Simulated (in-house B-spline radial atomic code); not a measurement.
# Cs⁹⁺: excited configurations in jj coupling, part 2 of 2

Aim: the energies of several excited configurations of Cs⁹⁺ above a reference configuration, each from its own self-consistent run.

Calculated with an in-house B-spline radial atomic code; Dirac-Coulomb Hartree-Fock. Aim: the energies of several excited configurations of Cs⁹⁺ above a reference configuration, each from its own self-consistent run.

## Step 6: 1s2 2s2 2p6 3s2 3p6 3d10 4s2 4p-2 4p+3 4d10 6f+1

The run's settings:

```ini
Z = 55
electrons = 46.0
configuration = 1s2 2s2 2p6 3s2 3p6 3d10 4s2 4p-2 4p+3 4d10 6f+1
hamiltonian = dirac
method = hf
spin_polarised = False
nucleus = fermi
rms_radius = 4.8041
mass_number = 133
atomic_mass = 132.905451958
speed_of_light = 137.035999084
```

Main fields:

```text
status: converged
scf [iteration, energy, orbital gradient]:
  - [1, -7727.30266218, 1.52]
  - [2, -7753.32843675, 0.524]
  - [3, -7756.9460489, 0.173]
  - [4, -7757.32865037, 0.0627]
  - [5, -7757.36979294, 0.0202]
  - [6, -7757.37523006, 0.00148]
  - [7, -7757.37524949, 4.41e-05]
  - [8, -7757.37524952, 3.42e-06]
  - [9, -7757.37524952, 4.6e-07]
energy [hartree]: {"total": -7757.37524952, "kinetic": 8261.63431332, "nuclear": -18615.0024227, "coulomb": 2779.65286614, "exact_exchange": -183.660006237}
breit [hartree]: {"gaunt": 6.842753, "retardation": -0.7072888, "frequency_dependence": -0.07064322}
qed [hartree]: {"self_energy": 4.684728, "uehling": -0.6598441, "wichmann_kroll": 0.01612066}
recoil [hartree]: 0.021425
total_with_corrections [hartree]: -7747.2479988
orbitals [hartree, bohr; first row names the columns]:
  - ["name", "occ", "eps", "<r>"]
  - ["1s1/2", 2.0, -1335.7258, 0.026103]
  - ["2s1/2", 2.0, -218.02573, 0.11154]
  - ["2p1/2", 2.0, -204.91989, 0.094111]
  - ["2p3/2", 4.0, -191.90675, 0.099965]
  - ["3s1/2", 2.0, -51.308641, 0.29712]
  - ["3p1/2", 2.0, -45.803631, 0.28754]
  - ["3p3/2", 4.0, -43.224074, 0.29938]
  - ["3d3/2", 4.0, -33.684921, 0.27003]
  - ["3d5/2", 6.0, -33.14446, 0.27365]
  - ["4s1/2", 2.0, -14.497765, 0.68827]
  - ["4p1/2", 2.0, -12.500646, 0.71046]
  - ["4p3/2", 3.0, -11.978995, 0.73321]
  - ["4d3/2", 4.0, -8.4927492, 0.79269]
  - ["4d5/2", 6.0, -8.3516811, 0.80247]
  - ["6f7/2", 1.0, -1.6704456, 3.8842]
sum_r [bohr^k]: {"-1": 338.4596, "1": 22.81905, "2": 30.32438}
energy_minus_base [hartree]: 9.52925229
energy_minus_base_with_corrections [hartree]: 9.5204999
```

It took 0.96 s on 1 thread, shared host.

Radial density 4πr²n(r) and radial functions P(r) = rR(r):

| r (bohr) | 4πr²n | 4p3/2 | 6f7/2 |
| --- | --- | --- | --- |
| 0.00273 | 11.81 | 0.0068 | 0.0000 |
| 0.00427 | 22.63 | 0.0156 | 0.0000 |
| 0.00669 | 39.50 | 0.0351 | 0.0000 |
| 0.0105 | 59.62 | 0.0763 | 0.0000 |
| 0.0164 | 72.37 | 0.1547 | 0.0000 |
| 0.0257 | 68.42 | 0.2858 | 0.0002 |
| 0.0402 | 64.34 | 0.4456 | 0.0008 |
| 0.0629 | 85.27 | 0.5077 | 0.0034 |
| 0.0984 | 87.86 | 0.2292 | 0.0137 |
| 0.154 | 67.30 | -0.4312 | 0.0463 |
| 0.241 | 78.53 | -0.7482 | 0.1248 |
| 0.377 | 37.50 | 0.1482 | 0.2517 |
| 0.591 | 29.12 | 1.2861 | 0.3360 |
| 0.924 | 18.18 | 1.0214 | 0.1764 |
| 1.45 | 1.839 | 0.2437 | -0.2872 |
| 2.26 | 0.1211 | 0.0132 | -0.3229 |
| 3.55 | 0.2712 | 0.0001 | 0.5207 |
| 5.55 | 0.1397 | 0.0000 | 0.3737 |
| 8.69 | 0.0003958 | 0.0000 | 0.0199 |
| 13.6 | 1.396e-09 | 0.0000 | 0.0000 |

On the record's full grid the radial density has clear maxima near r = 0.016, 0.079, 0.24, 0.59, 4.4 bohr.

X-ray form factor of the spherical density:

| sinθ/λ (1/Å) | f (electrons) |
| --- | --- |
| 0 | 46.000 |
| 0.1 | 44.282 |
| 0.2 | 41.457 |
| 0.3 | 37.725 |
| 0.4 | 33.495 |
| 0.6 | 26.028 |
| 0.8 | 20.985 |
| 1 | 17.904 |
| 1.4 | 13.761 |
| 1.8 | 10.274 |
| 2.5 | 6.504 |
| 4 | 4.072 |
| 6 | 2.226 |

## Step 7: 1s2 2s2 2p6 3s2 3p6 3d-4 3d+5 4s2 4p6 4d10 5p+1

The settings differ from step 6 so:

```diff
@@ -2,3 +2,3 @@
 electrons = 46.0
-configuration = 1s2 2s2 2p6 3s2 3p6 3d10 4s2 4p-2 4p+3 4d10 6f+1
+configuration = 1s2 2s2 2p6 3s2 3p6 3d-4 3d+5 4s2 4p6 4d10 5p+1
 hamiltonian = dirac
```

Main fields:

```text
status: converged
scf [iteration, energy, orbital gradient]:
  - [1, -7703.98784976, 1.6]
  - [2, -7733.89351364, 0.752]
  - [3, -7739.0595152, 0.239]
  - [4, -7739.58767825, 0.0744]
  - [5, -7739.63844382, 0.0255]
  - [6, -7739.64652326, 0.00169]
  - [7, -7739.64655536, 6.45e-05]
  - [8, -7739.64655541, 5.21e-06]
  - [9, -7739.64655541, 4.84e-07]
energy [hartree]: {"total": -7739.6465554, "kinetic": 8245.19543747, "nuclear": -18560.9664989, "coulomb": 2757.57446984, "exact_exchange": -181.449963848}
breit [hartree]: {"gaunt": 6.839956, "retardation": -0.707793, "frequency_dependence": -0.071386}
qed [hartree]: {"self_energy": 4.687961, "uehling": -0.6601352, "wichmann_kroll": 0.01612795}
recoil [hartree]: 0.02144365
total_with_corrections [hartree]: -7729.5203813
orbitals [hartree, bohr; first row names the columns]:
  - ["name", "occ", "eps", "<r>"]
  - ["1s1/2", 2.0, -1336.7825, 0.026104]
  - ["2s1/2", 2.0, -219.17169, 0.11149]
  - ["2p1/2", 2.0, -206.10467, 0.094096]
  - ["2p3/2", 4.0, -193.02864, 0.09989]
  - ["3s1/2", 2.0, -51.875651, 0.29558]
  - ["3p1/2", 2.0, -46.448071, 0.2857]
  - ["3p3/2", 4.0, -43.731654, 0.29708]
  - ["3d3/2", 4.0, -34.435639, 0.26729]
  - ["3d5/2", 5.0, -33.858283, 0.27359]
  - ["4s1/2", 2.0, -14.499306, 0.68108]
  - ["4p1/2", 2.0, -12.414944, 0.70204]
  - ["4p3/2", 4.0, -11.854304, 0.72519]
  - ["4d3/2", 4.0, -8.3561048, 0.78002]
  - ["4d5/2", 6.0, -8.2450987, 0.78798]
  - ["5p3/2", 1.0, -4.5410467, 1.62]
sum_r [bohr^k]: {"-1": 337.4771, "1": 20.78591, "2": 16.23924}
energy_minus_base [hartree]: 27.2579464
energy_minus_base_with_corrections [hartree]: 27.2481174
```

Run time: 0.78 s. Hardware: 1 thread, shared host.

## Step 8: 1s2 2s2 2p6 3s2 3p6 3d10 4s2 4p6 4d-4 4d+5 5p-1

The settings differ from step 7 so:

```diff
@@ -2,3 +2,3 @@
 electrons = 46.0
-configuration = 1s2 2s2 2p6 3s2 3p6 3d-4 3d+5 4s2 4p6 4d10 5p+1
+configuration = 1s2 2s2 2p6 3s2 3p6 3d10 4s2 4p6 4d-4 4d+5 5p-1
 hamiltonian = dirac
```

Main fields:

```text
status: converged
scf [iteration, energy, orbital gradient]:
  - [1, -7735.30354808, 1.52]
  - [2, -7759.67533126, 0.588]
  - [3, -7763.41819272, 0.182]
  - [4, -7763.80194173, 0.0621]
  - [5, -7763.84074823, 0.0186]
  - [6, -7763.84644618, 0.00147]
  - [7, -7763.84646698, 5.33e-05]
  - [8, -7763.84646701, 3.92e-06]
  - [9, -7763.84646701, 1.15e-07]
energy [hartree]: {"total": -7763.84646701, "kinetic": 8268.68113691, "nuclear": -18646.567915, "coulomb": 2798.42322264, "exact_exchange": -184.38291157}
breit [hartree]: {"gaunt": 6.857067, "retardation": -0.7095982, "frequency_dependence": -0.07114195}
qed [hartree]: {"self_energy": 4.685466, "uehling": -0.6598256, "wichmann_kroll": 0.01612039}
recoil [hartree]: 0.02143221
total_with_corrections [hartree]: -7753.70694693
orbitals [hartree, bohr; first row names the columns]:
  - ["name", "occ", "eps", "<r>"]
  - ["1s1/2", 2.0, -1335.1813, 0.026103]
  - ["2s1/2", 2.0, -217.57608, 0.11154]
  - ["2p1/2", 2.0, -204.46385, 0.09412]
  - ["2p3/2", 4.0, -191.45084, 0.099965]
  - ["3s1/2", 2.0, -50.895463, 0.29715]
  - ["3p1/2", 2.0, -45.390239, 0.28755]
  - ["3p3/2", 4.0, -42.820297, 0.29899]
  - ["3d3/2", 4.0, -33.266655, 0.2701]
  - ["3d5/2", 6.0, -32.710032, 0.27416]
  - ["4s1/2", 2.0, -14.202801, 0.68911]
  - ["4p1/2", 2.0, -12.168153, 0.71136]
  - ["4p3/2", 4.0, -11.554888, 0.73564]
  - ["4d3/2", 4.0, -8.148821, 0.79732]
  - ["4d5/2", 5.0, -8.0414906, 0.80485]
  - ["5p1/2", 1.0, -4.6167933, 1.5913]
sum_r [bohr^k]: {"-1": 339.0335, "1": 20.50246, "2": 15.91962}
energy_minus_base [hartree]: 3.0580348
energy_minus_base_with_corrections [hartree]: 3.06155177
```

It took 0.77 s on 1 thread, shared host.

## Step 9: Run with 1s2 2s2 2p6 3s2 3p6 3d-3 3d+6 4s2 4p6 4d10 8s1

The settings differ from step 8 so:

```diff
@@ -2,3 +2,3 @@
 electrons = 46.0
-configuration = 1s2 2s2 2p6 3s2 3p6 3d10 4s2 4p6 4d-4 4d+5 5p-1
+configuration = 1s2 2s2 2p6 3s2 3p6 3d-3 3d+6 4s2 4p6 4d10 8s1
 hamiltonian = dirac
```

Main fields:

```text
status: converged
scf [iteration, energy, orbital gradient]:
  - [1, -7699.56679475, 1.61]
  - [2, -7730.82809133, 0.753]
  - [3, -7735.35772285, 0.247]
  - [4, -7735.84878119, 0.0801]
  - [5, -7735.90097695, 0.026]
  - [6, -7735.90813549, 0.0016]
  - [7, -7735.90815813, 3.12e-05]
  - [8, -7735.90815815, 2.25e-06]
  - [9, -7735.90815815, 3.18e-07]
energy [hartree]: {"total": -7735.90815815, "kinetic": 8240.4148396, "nuclear": -18531.76093, "coulomb": 2736.72622021, "exact_exchange": -181.288287941}
breit [hartree]: {"gaunt": 6.823814, "retardation": -0.7072569, "frequency_dependence": -0.07152081}
qed [hartree]: {"self_energy": 4.689735, "uehling": -0.6602002, "wichmann_kroll": 0.01612949}
recoil [hartree]: 0.02144145
total_with_corrections [hartree]: -7725.79601653
orbitals [hartree, bohr; first row names the columns]:
  - ["name", "occ", "eps", "<r>"]
  - ["1s1/2", 2.0, -1337.3144, 0.026104]
  - ["2s1/2", 2.0, -219.67743, 0.11149]
  - ["2p1/2", 2.0, -206.49093, 0.09403]
  - ["2p3/2", 4.0, -193.6051, 0.099917]
  - ["3s1/2", 2.0, -52.340276, 0.29552]
  - ["3p1/2", 2.0, -46.699576, 0.28587]
  - ["3p3/2", 4.0, -44.295164, 0.29688]
  - ["3d3/2", 3.0, -34.859576, 0.26994]
  - ["3d5/2", 6.0, -34.357989, 0.27071]
  - ["4s1/2", 2.0, -14.92917, 0.68043]
  - ["4p1/2", 2.0, -12.832099, 0.70149]
  - ["4p3/2", 4.0, -12.283165, 0.72401]
  - ["4d3/2", 4.0, -8.7558143, 0.77703]
  - ["4d5/2", 6.0, -8.6822479, 0.78575]
  - ["8s1/2", 1.0, -1.3253188, 5.6866]
sum_r [bohr^k]: {"-1": 336.9461, "1": 24.81641, "2": 49.21254}
energy_minus_base [hartree]: 30.9963437
energy_minus_base_with_corrections [hartree]: 30.9724822
```

It took 0.87 s on 1 thread, shared host.

## Step 10: The excitation energies

This closing draws on all 2 parts.

| net move | configuration | energy above the reference (eV) | with Breit, QED, recoil (eV) | largest <r> (bohr) |
| --- | --- | --- | --- | --- |
| 4d5/2 → 5p1/2 | 1s2 2s2 2p6 3s2 3p6 3d10 4s2 4p6 4d-4 4d+5 5p-1 | 83.213 | 83.309 | 1.59 |
| 4d5/2 → 4f5/2 | 1s2 2s2 2p6 3s2 3p6 3d10 4s2 4p6 4d-4 4d+5 4f-1 | 92.369 | 92.318 | 1.02 |
| 4d3/2 → 5f7/2 | 1s2 2s2 2p6 3s2 3p6 3d10 4s2 4p6 4d-3 4d+6 5f+1 | 143.05 | 142.97 | 2.38 |
| 4p3/2 → 6f7/2 | 1s2 2s2 2p6 3s2 3p6 3d10 4s2 4p-2 4p+3 4d10 6f+1 | 259.30 | 259.07 | 3.88 |
| 3d5/2 → 5p3/2 | 1s2 2s2 2p6 3s2 3p6 3d-4 3d+5 4s2 4p6 4d10 5p+1 | 741.73 | 741.46 | 1.62 |
| 3d5/2 → 7d5/2 | 1s2 2s2 2p6 3s2 3p6 3d-4 3d+5 4s2 4p6 4d10 7d+1 | 824.76 | 824.43 | 4.79 |
| 3d3/2 → 8s | 1s2 2s2 2p6 3s2 3p6 3d-3 3d+6 4s2 4p6 4d10 8s1 | 843.45 | 842.80 | 5.69 |
| 3d3/2 → 7f5/2 | 1s2 2s2 2p6 3s2 3p6 3d-3 3d+6 4s2 4p6 4d10 7f-1 | 846.83 | 846.16 | 5.64 |

**Reading.** The energies run from 83.213 eV (4d5/2 → 5p1/2) to 846.83 eV (3d3/2 → 7f5/2). 5 of them lie more than 2 % above the ionisation threshold that Koopmans' theorem gives (210.39 eV), where such states can decay by emitting an electron. Two partly filled shells share a symmetry and can mix in the average, which may lower the energy, for: 3d5/2 → 7d5/2. These are averages over configurations, without correlation, not spectroscopic levels.
